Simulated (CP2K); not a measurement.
# CH4AlClO (SMILES C[O][AlH][Cl]) at PBE/DZVP-MOLOPT-SR-GTH (core potential)

What is the vertical singlet–triplet gap of CH4AlClO at PBE/DZVP-MOLOPT-SR-GTH (core potential)? 

The calculation is run with CP2K 2026.2.

## (1) The molecule

CH4AlClO: 8 atoms, total charge 0, spin state singlet. SMILES: `C[O][AlH][Cl]`. The shape is that of a PBE0-D4/def2-TZVP optimisation. This is one conformer, not always the lowest.

Bond lengths: C1–O2 1.400 Å, O2–Al3 1.672 Å, Al3–Cl4 2.097 Å, C1–H5 1.094 Å, C1–H6 1.096 Å, C1–H7 1.094 Å, Al3–H8 1.563 Å. Angles: C1–O2–Al3 136.5°, O2–Al3–Cl4 118.9°, O2–C1–H5 109.9°, O2–C1–H6 112.3°, O2–C1–H7 109.8°, O2–Al3–H8 119.8°, Cl4–Al3–H8 121.3°, H5–C1–H6 108.3°, H5–C1–H7 108.0°, H6–C1–H7 108.3°.

## (2) A single-point energy at PBE/DZVP-MOLOPT-SR-GTH (core potential)

File molecule.inp:

```
&GLOBAL
    PROJECT molecule
    RUN_TYPE ENERGY
    PRINT_LEVEL MEDIUM
&END GLOBAL

&FORCE_EVAL
    METHOD QS
    &DFT
        BASIS_SET_FILE_NAME BASIS_MOLOPT
        POTENTIAL_FILE_NAME GTH_POTENTIALS
        &QS
            METHOD GPW
            EPS_DEFAULT 1.0E-10
        &END QS
        # real-space grids
        &MGRID
            CUTOFF 400
            REL_CUTOFF 50
            NGRIDS 4
        &END MGRID
        &POISSON
            PERIODIC NONE
            POISSON_SOLVER MULTIPOLE
        &END POISSON
        &SCF
            SCF_GUESS ATOMIC
            EPS_SCF 1.0E-06
            MAX_SCF 80
            ADDED_MOS 3
            &DIAGONALIZATION
                ALGORITHM STANDARD
            &END DIAGONALIZATION
            &MIXING
                METHOD BROYDEN_MIXING
                ALPHA 0.3
                NBUFFER 8
            &END MIXING
        &END SCF
        &XC
            &XC_FUNCTIONAL PBE
            &END XC_FUNCTIONAL
        &END XC
        # extra output
        &PRINT
            &MOMENTS
                PERIODIC F
                REFERENCE COM
                MAX_MOMENT 1
            &END MOMENTS
            &MO ON
                ENERGIES T
                OCCUPATION_NUMBERS T
                NDIGITS 6
                &EACH
                    QS_SCF 0
                &END EACH
                ADD_LAST NUMERIC
            &END MO
            &HIRSHFELD OFF
            &END HIRSHFELD
        &END PRINT
    &END DFT
    # structure
    &SUBSYS
        &CELL
            ABC 9.9 11.6 9.1
            PERIODIC NONE
        &END CELL
        &COORD
            SCALED T
            C    0.55330303   0.63284914   0.52878571
            O    0.60513131   0.52952155   0.47285165
            Al   0.55039394   0.39403017   0.45300549
            Cl   0.35520202   0.35195259   0.52454396
            H    0.55190909   0.69852155   0.44246703
            H    0.45040404   0.62298707   0.57131319
            H    0.61774747   0.66405603   0.61801648
            H    0.64479798   0.30147845   0.38198352
        &END COORD
        &KIND C
            BASIS_SET DZVP-MOLOPT-SR-GTH-q4
            POTENTIAL GTH-PBE-q4
        &END KIND
        &KIND O
            BASIS_SET DZVP-MOLOPT-SR-GTH-q6
            POTENTIAL GTH-PBE-q6
        &END KIND
        &KIND Al
            BASIS_SET DZVP-MOLOPT-SR-GTH-q3
            POTENTIAL GTH-PBE-q3
        &END KIND
        &KIND Cl
            BASIS_SET DZVP-MOLOPT-SR-GTH-q7
            POTENTIAL GTH-PBE-q7
        &END KIND
        &KIND H
            BASIS_SET DZVP-MOLOPT-SR-GTH-q1
            POTENTIAL GTH-PBE-q1
        &END KIND
    &END SUBSYS
&END FORCE_EVAL
```

The run is started by

```console
$ OMP_NUM_THREADS=1 cp2k.psmp -i molecule.inp -o molecule.out
```

Standard output:

```text
CP2K| version string:                                       CP2K version 2026.2
[...]
 GLOBAL| Method name                                                        CP2K
[...]
 GLOBAL| Run type                                                         ENERGY
[...]
 DFT| Spin restricted Kohn-Sham (RKS) calculation                            RKS
 DFT| Multiplicity                                                             1
[...]
 DFT| Charge                                                                   0
[...]
 FUNCTIONAL| PBE:
 QS| Method:                                                                 GPW
[...]
 QS| Density cutoff [a.u.]:                                                200.0
[...]
 QS| Relative density cutoff [a.u.]:                                        25.0
[...]
                             - Atoms:                                          8
[...]
                             - Spherical basis functions:                     72
[...]
 Number of electrons:                                                         24
[...]
     1 NoMix/Diag. 0.30E+00    1.3     1.06024522       -40.5500762282 -4.06E+01
[...]
    19 Broy./Diag. 0.30E+00    1.9     0.00000074       -41.1941385075 -7.61E-06
  *** SCF run converged in    19 steps ***
[...]
  Overlap energy of the core charge distribution:               0.00000083409584
  Self energy of the core charge distribution:                -99.85877447408514
  Core Hamiltonian energy:                                     27.15219960828245
  Hartree energy:                                              41.93539694315483
  Exchange-correlation energy:                                -10.42296141890670
  Total energy:                                               -41.19413850745872
[...]
                     Mulliken Population Analysis
 #  Atom  Element  Kind  Atomic population                           Net charge
       1     C        1          4.163072                             -0.163072
       2     O        2          6.337076                             -0.337076
       3     Al       3          2.540599                              0.459401
       4     Cl       4          7.283486                             -0.283486
       5     H        5          0.916551                              0.083449
       6     H        5          0.921190                              0.078810
       7     H        5          0.916573                              0.083427
       8     H        5          0.921454                              0.078546
 # Total charge                             24.000000                  0.000000
[...]
  Dipole moment [Debye]
    X=  0.4564414E+00 Y=  0.7912083E+00 Z=  0.1368182E-01  Total=      0.9135297
 ENERGY| Total FORCE_EVAL ( QS ) energy [hartree]            -41.194138507458717
[...]
```

It took 37 s on 1 thread of Intel Xeon 6975P-C (Granite Rapids), shared host; peak memory 1.5 GiB.

## (3) The triplet at the same level

File run.inp:

```
&FORCE_EVAL
    METHOD QUICKSTEP
    &DFT
        BASIS_SET_FILE_NAME BASIS_MOLOPT
        POTENTIAL_FILE_NAME GTH_POTENTIALS
        MULTIPLICITY 3
        SPIN_POLARIZED T
        &QS
            METHOD GPW
            EPS_DEFAULT 1.0E-10
        &END
        &MGRID
            CUTOFF 400
            REL_CUTOFF 50
            NGRIDS 4
        &END
        &POISSON
            PERIODIC NONE
            POISSON_SOLVER MULTIPOLE
        &END
        &SCF
            SCF_GUESS ATOMIC
            EPS_SCF 1.0E-06
            MAX_SCF 40
            &OT
                MINIMIZER DIIS
                PRECONDITIONER FULL_ALL
            &END
            &OUTER_SCF
                EPS_SCF 1.0E-06
                MAX_SCF 8
            &END
        &END
        &XC
            &XC_FUNCTIONAL PBE
            &END
        &END
        &PRINT
            &MOMENTS
                PERIODIC F
                REFERENCE COM
                MAX_MOMENT 1
            &END
            &MO_CUBES
                NLUMO 3
                NHOMO -1
                WRITE_CUBE F
            &END
            &HIRSHFELD OFF
            &END
        &END
    &END
    &SUBSYS
        &CELL
            ABC 9.9 11.6 9.1
            PERIODIC NONE
        &END
        &COORD
            C      0.132200     1.250600     0.263000
            O      0.645300     0.052000    -0.246000
            Al     0.103400    -1.519700    -0.426600
            Cl    -1.829000    -2.007800     0.224400
            H      0.118400     2.012400    -0.522500
            H     -0.886500     1.136200     0.650000
            H      0.770200     1.612600     1.075000
            H      1.038000    -2.593300    -1.072900
        &END
        &TOPOLOGY
            &CENTER_COORDINATES
            &END
        &END
        &KIND C
            BASIS_SET DZVP-MOLOPT-SR-GTH-q4
            POTENTIAL GTH-PBE-q4
        &END
        &KIND O
            BASIS_SET DZVP-MOLOPT-SR-GTH-q6
            POTENTIAL GTH-PBE-q6
        &END
        &KIND Al
            BASIS_SET DZVP-MOLOPT-SR-GTH-q3
            POTENTIAL GTH-PBE-q3
        &END
        &KIND Cl
            BASIS_SET DZVP-MOLOPT-SR-GTH-q7
            POTENTIAL GTH-PBE-q7
        &END
        &KIND H
            BASIS_SET DZVP-MOLOPT-SR-GTH-q1
            POTENTIAL GTH-PBE-q1
        &END
    &END
&END

&GLOBAL
    PROJECT run
    RUN_TYPE ENERGY
    PRINT_LEVEL MEDIUM
&END
```

The run is started by

```console
$ OMP_NUM_THREADS=1 cp2k.psmp -i run.inp -o run.out
```

Standard output (excerpt; [...] marks lines left out):

```text
CP2K| version string:                                       CP2K version 2026.2
[...]
 GLOBAL| Method name                                                        CP2K
[...]
 GLOBAL| Run type                                                         ENERGY
[...]
 DFT| Spin unrestricted (spin-polarized) Kohn-Sham calculation               UKS
 DFT| Multiplicity                                                             3
[...]
 DFT| Charge                                                                   0
[...]
 FUNCTIONAL| PBE:
 QS| Method:                                                                 GPW
[...]
 QS| Density cutoff [a.u.]:                                                200.0
[...]
 QS| Relative density cutoff [a.u.]:                                        25.0
[...]
                             - Atoms:                                          8
[...]
                             - Spherical basis functions:                     72
[...]
 Number of electrons:                                                         13
[...]
     1 OT DIIS     0.15E+00    2.6     0.10971533       -38.5734583196 -3.86E+01
[...]
    12 OT DIIS     0.15E+00    2.5     0.00000078       -40.9865735373 -9.97E-10
  *** SCF run converged in    12 steps ***
[...]
  Overlap energy of the core charge distribution:               0.00000083409539
  Self energy of the core charge distribution:                -99.85877447408514
  Core Hamiltonian energy:                                     27.16369161379132
  Hartree energy:                                              42.04137906757806
  Exchange-correlation energy:                                -10.33287057864783
  Total energy:                                               -40.98657353726821
[...]
                     Mulliken Population Analysis
 #  Atom  Element  Kind  Atomic population (alpha,beta) Net charge  Spin moment
       1     C        1         2.060643     2.038041    -0.098685     0.022602
       2     O        2         3.278214     2.880395    -0.158609     0.397819
       3     Al       3         2.029045     0.961306     0.009648     1.067739
       4     Cl       4         3.723100     3.435866    -0.158966     0.287235
[...]
  Dipole moment [Debye]
    X=  0.7764014E-01 Y=  0.3644789E+01 Z=  0.9485927E+00  Total=      3.7670075
[...]
 HOMO - LUMO gap [eV] :    0.019023
 ENERGY| Total FORCE_EVAL ( QS ) energy [hartree]            -40.986573537268214
[...]
```

It took 2.3 min on 1 thread of Intel Xeon 6975P-C (Granite Rapids), shared host; peak memory 1.1 GiB.

## (4) Results

Level: PBE/DZVP-MOLOPT-SR-GTH (core potential).

```
                                        quantity         value
                           singlet: total energy  -41.19414 Eh
                          singlet: dipole moment        0.91 D
                            singlet: HOMO energy      -6.86 eV
                            singlet: LUMO energy      -1.37 eV
                          singlet: HOMO–LUMO gap       5.49 eV
                           triplet: total energy  -40.98657 Eh
                          triplet: dipole moment        3.77 D
     triplet: HOMO energy (highest over α and β)      -1.88 eV
                                   triplet: ⟨S²⟩         2.004
vertical energy of the triplet above the singlet      5.648 eV
```

What this shows: At this shape the triplet lies 5.65 eV (130 kcal/mol) above the singlet.
